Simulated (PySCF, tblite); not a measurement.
# C₂H₉F₃GeO₂Si₂, a small molecule taken as a stand-in for a surface group (Ge site with back bonds C[SiH3], OC, O[Si](F)(F)F): infrared bands and NMR shifts, part 2 of 2

tblite 0.8.0 and PySCF 2.14.0. Atoms count from 0, parts from 1.

### 6 Nuclear shieldings: KT2/6-31G* in benzene

The job: settings as JSON, then the geometry in Å.

```
{"job": {"kind": "nmr", "xc": "KT2", "basis": "6-31G*", "pop": false, "solvent": "benzene", "grid": 3}, "charge": 0, "multiplicity": 1}
Ge    -0.564323    -0.039210     1.164072
C     -1.544723     0.249151    -0.525698
Si    -1.578243     2.078649    -1.075853
O     -0.188591    -1.691603     1.582845
C      0.446147    -2.681198     0.791445
O      1.031585     0.793076     0.940874
Si     2.171514     0.680826    -0.133146
F      1.700439     0.028921    -1.502053
F      3.393604    -0.210406     0.323184
F      2.724552     2.112910    -0.502333
H     -0.973616     0.491937     2.505369
H     -1.052802    -0.354112    -1.290989
H     -2.555919    -0.136878    -0.406007
H     -2.238058     2.862110    -0.025874
H     -0.229208     2.570570    -1.339456
H     -2.379024     2.099586    -2.305534
H     -0.172913    -2.965409    -0.062654
H      0.591843    -3.551194     1.432802
H      1.417736    -2.337725     0.429007
```

Method: GIAO KT2/6-31G* NMR shielding, non-relativistic, IEF-PCM benzene.

What it wrote:

```text
coarse grid: 79112 points
cycle   1  E = -3208.0498624306  dE =  6.550e-01  |g| = 1.554e+00  |ddm| = 4.166e+00
cycle   2  E = -3206.7120336950  dE =  1.338e+00  |g| = 3.004e+00  |ddm| = 3.659e+00
cycle   3  E = -3208.4481484761  dE = -1.736e+00  |g| = 4.740e-01  |ddm| = 2.867e+00
cycle   4  E = -3208.4927500311  dE = -4.460e-02  |g| = 1.342e-01  |ddm| = 5.243e-01
cycle   5  E = -3208.4960378976  dE = -3.288e-03  |g| = 4.286e-02  |ddm| = 1.269e-01
cycle   6  E = -3208.4963006902  dE = -2.628e-04  |g| = 2.121e-02  |ddm| = 4.352e-02
cycle   7  E = -3208.4963862834  dE = -8.559e-05  |g| = 4.024e-03  |ddm| = 1.749e-02
cycle   8  E = -3208.4963893347  dE = -3.051e-06  |g| = 1.150e-03  |ddm| = 3.605e-03
final grid: 246464 points
cycle   9  E = -3208.4963552129  dE =  5.361e-07  |g| = 2.202e-03  |ddm| = 3.381e-03
cycle  10  E = -3208.4963521612  dE =  3.052e-06  |g| = 4.449e-03  |ddm| = 5.796e-03
cycle  11  E = -3208.4963561688  dE = -4.008e-06  |g| = 5.106e-04  |ddm| = 3.989e-03
cycle  12  E = -3208.4963562225  dE = -5.368e-08  |g| = 4.981e-05  |ddm| = 4.357e-04
cycle  13  E = -3208.4963562231  dE = -5.512e-10  |g| = 1.553e-05  |ddm| = 5.384e-05
converged SCF energy = -3208.4963562231

GIAO shielding tensors (ppm)
atom      isotropic    diamagn.    paramagn.     s11        s22        s33       span
  0 Ge    1429.820    2764.923   -1335.103   1323.699   1436.380   1529.381    205.681
  1 C      191.248     251.278     -60.031    175.472    190.136    208.135     32.663
  2 Si     464.706     883.664    -418.958    441.196    459.326    493.594     52.398
  3 O      260.304     385.081    -124.776    166.422    301.178    313.314    146.892
  4 C      142.159     248.221    -106.062    116.310    119.222    190.945     74.636
  5 O      256.613     392.227    -135.615    234.870    250.472    284.496     49.626
  6 Si     465.425     880.096    -414.670    444.483    453.916    497.876     53.393
  7 F      335.850     472.673    -136.822    292.454    300.748    414.349    121.894
  8 F      336.734     467.862    -131.128    289.902    297.156    423.143    133.241
  9 F      340.336     468.096    -127.760    295.339    303.236    422.433    127.094
 10 H       26.171      29.911      -3.740     19.154     20.165     39.194     20.040
 11 H       31.255      33.771      -2.516     26.848     30.096     36.821      9.973
 12 H       31.940      30.274       1.666     25.487     29.402     40.929     15.442
 13 H       28.088      29.809      -1.720     24.582     26.087     33.596      9.013
 14 H       28.100      31.859      -3.760     23.182     29.348     31.769      8.587
 15 H       27.995      29.412      -1.418     24.275     25.556     34.153      9.878
 16 H       28.286      31.160      -2.875     24.367     26.048     34.442     10.076
 17 H       28.266      29.019      -0.753     24.019     25.899     34.880     10.862
 18 H       28.275      31.945      -3.670     22.689     28.724     33.413     10.724
```

Run time: 64 s. Hardware: 1 thread of Arm Neoverse N1, shared host; peak memory 0.96 GiB.

In short: σ C4 142.2, C1 191.2, Ge0 1430, Si2 464.7, H10 26.17, H15 27.99 ppm.

### 7 NMR shieldings: mPW1PW91/6-31G*

Same as in step 6 but for these lines:

```diff
@@ -1,2 +1,2 @@
-{"job": {"kind": "nmr", "xc": "KT2", "basis": "6-31G*", "pop": false, "solvent": "benzene", "grid": 3}, "charge": 0, "multiplicity": 1}
+{"job": {"kind": "nmr", "xc": "mPW1PW91", "basis": "6-31G*", "pop": false, "grid": 0, "scf": {"max_cycle": 64}}, "charge": 0, "multiplicity": 1}
 Ge    -0.564323    -0.039210     1.164072
```

Method: GIAO mPW1PW91/6-31G* NMR shielding, non-relativistic, gas phase.

What it wrote:

```text
final grid: 18880 points
cycle   1  E = -3187.3412970986  dE =  4.988e-01  |g| = 1.327e+00  |ddm| = 4.115e+00
cycle   2  E = -3186.9926240614  dE =  3.487e-01  |g| = 1.932e+00  |ddm| = 2.312e+00
cycle   3  E = -3187.6346515233  dE = -6.420e-01  |g| = 2.048e-01  |ddm| = 1.501e+00
cycle   4  E = -3187.6424340612  dE = -7.783e-03  |g| = 5.720e-02  |ddm| = 1.999e-01
cycle   5  E = -3187.6430427126  dE = -6.087e-04  |g| = 1.101e-02  |ddm| = 4.739e-02
cycle   6  E = -3187.6430598234  dE = -1.711e-05  |g| = 5.546e-03  |ddm| = 1.085e-02
cycle   7  E = -3187.6430655570  dE = -5.734e-06  |g| = 6.420e-04  |ddm| = 4.124e-03
cycle   8  E = -3187.6430656271  dE = -7.017e-08  |g| = 2.562e-04  |ddm| = 6.447e-04
cycle   9  E = -3187.6430656352  dE = -8.056e-09  |g| = 3.539e-05  |ddm| = 1.938e-04
cycle  10  E = -3187.6430656355  dE = -2.756e-10  |g| = 1.377e-05  |ddm| = 4.320e-05
converged SCF energy = -3187.6430656355

GIAO shielding tensors (ppm)
atom      isotropic    diamagn.    paramagn.     s11        s22        s33       span
  0 Ge    1477.785    2760.920   -1283.135   1379.104   1478.731   1575.521    196.417
  1 C      194.874     251.297     -56.422    180.640    193.913    210.070     29.430
  2 Si     460.852     882.410    -421.558    441.816    457.587    483.153     41.337
  3 O      282.960     385.100    -102.141    197.314    320.326    331.239    133.925
  4 C      143.513     246.446    -102.933    118.562    121.076    190.901     72.340
  5 O      270.696     392.983    -122.287    248.050    266.168    297.871     49.821
  6 Si     493.214     880.359    -387.144    472.398    481.124    526.120     53.722
  7 F      348.955     472.022    -123.067    309.736    315.988    421.142    111.406
  8 F      348.120     467.297    -119.177    305.030    310.248    429.081    124.051
  9 F      350.832     467.512    -116.680    308.713    314.553    429.230    120.517
 10 H       26.461      29.841      -3.379     19.359     20.396     39.630     20.271
 11 H       31.513      33.736      -2.223     26.871     30.257     37.411     10.540
 12 H       32.297      30.396       1.901     25.823     29.574     41.494     15.672
 13 H       28.213      29.673      -1.460     24.660     26.198     33.781      9.121
 14 H       28.155      31.641      -3.486     23.173     29.381     31.911      8.738
 15 H       28.113      29.300      -1.187     24.352     25.660     34.329      9.977
 16 H       28.610      30.894      -2.284     24.592     26.433     34.804     10.212
 17 H       28.393      28.978      -0.585     23.923     26.007     35.248     11.326
 18 H       28.490      31.498      -3.008     22.859     29.071     33.539     10.680
```

Wall time 37 s (1 thread of Arm Neoverse N1, shared host); peak memory 0.91 GiB.

A normal end doesn't make this result sound: grid level 0 is too coarse.

### 8 Comparing the runs: NMR shifts

Isotropic shieldings (ppm) of some atoms, chosen among heavy atoms and hydrogens apart, with basis size and wall time:

| run | C4 | H15 | H14 | Ge0 | Si2 | Si6 | O3 | functions | time |
| --- | --- | --- | --- | --- | --- | --- | --- | --- | --- |
| PBE0/pcSseg-1 | 131.5 | 27.48 | 27.62 | 1281 | 424.4 | 448.1 | 286.3 | 253 | 1.8 min |
| KT2/6-31G in dimethylsulfoxide | 147.2 | 29.15 | 29.56 | 1571 | 496.5 | 464.9 | 259.7 | 134 | 46 s |
| KT2/6-31G* in benzene | 142.2 | 27.99 | 28.10 | 1430 | 464.7 | 465.4 | 260.3 | 184 | 64 s |

### 9 Summary of results

This closing draws on all 2 parts.

```
                                 quantity                                                     value
strongest single infrared mode (GFN2-xTB)                                                 1117 cm⁻¹
   ¹³C shifts against TMS (PBE0/pcSseg-1)                                            55.4, -1.5 ppm
    ¹H shifts against TMS (PBE0/pcSseg-1)  5.42, 4.24, 4.17, 4.10, 4.03, 3.92, 3.84, 1.08, 0.18 ppm
⁷³Ge shifts against GeMe4 (PBE0/pcSseg-1)                                                    50 ppm
  ²⁹Si shifts against TMS (PBE0/pcSseg-1)                                          -75.2, -99.0 ppm
   ¹⁷O shifts against H2O (PBE0/pcSseg-1)                                            73.6, 49.8 ppm
 ¹⁹F shifts against CFCl3 (PBE0/pcSseg-1)                                -168.0, -169.9, -171.2 ppm
            range of the shielding of Ge0                                          1281 to 1571 ppm
                                     runs         6, of which 0 failed and 1 ended on unsound input
```

In words: No mode is imaginary at GFN2-xTB; the softest lies at 21 cm⁻¹. At PBE0/pcSseg-1: The largest span, 236 ppm, is at Ge0, where the paramagnetic term is -1478 ppm. In ppm, Ge0 moves most: its shielding spreads over 291 ppm, from 1281 (PBE0/pcSseg-1) to 1571 (KT2/6-31G in dimethylsulfoxide). Spin-orbit coupling is left out, which matters for shieldings and couplings at and beside the heavy atoms. A capped cluster stands for the solid here, so long-range fields and strain are missing, and bands or shifts of the capping hydrogens have no counterpart in it.
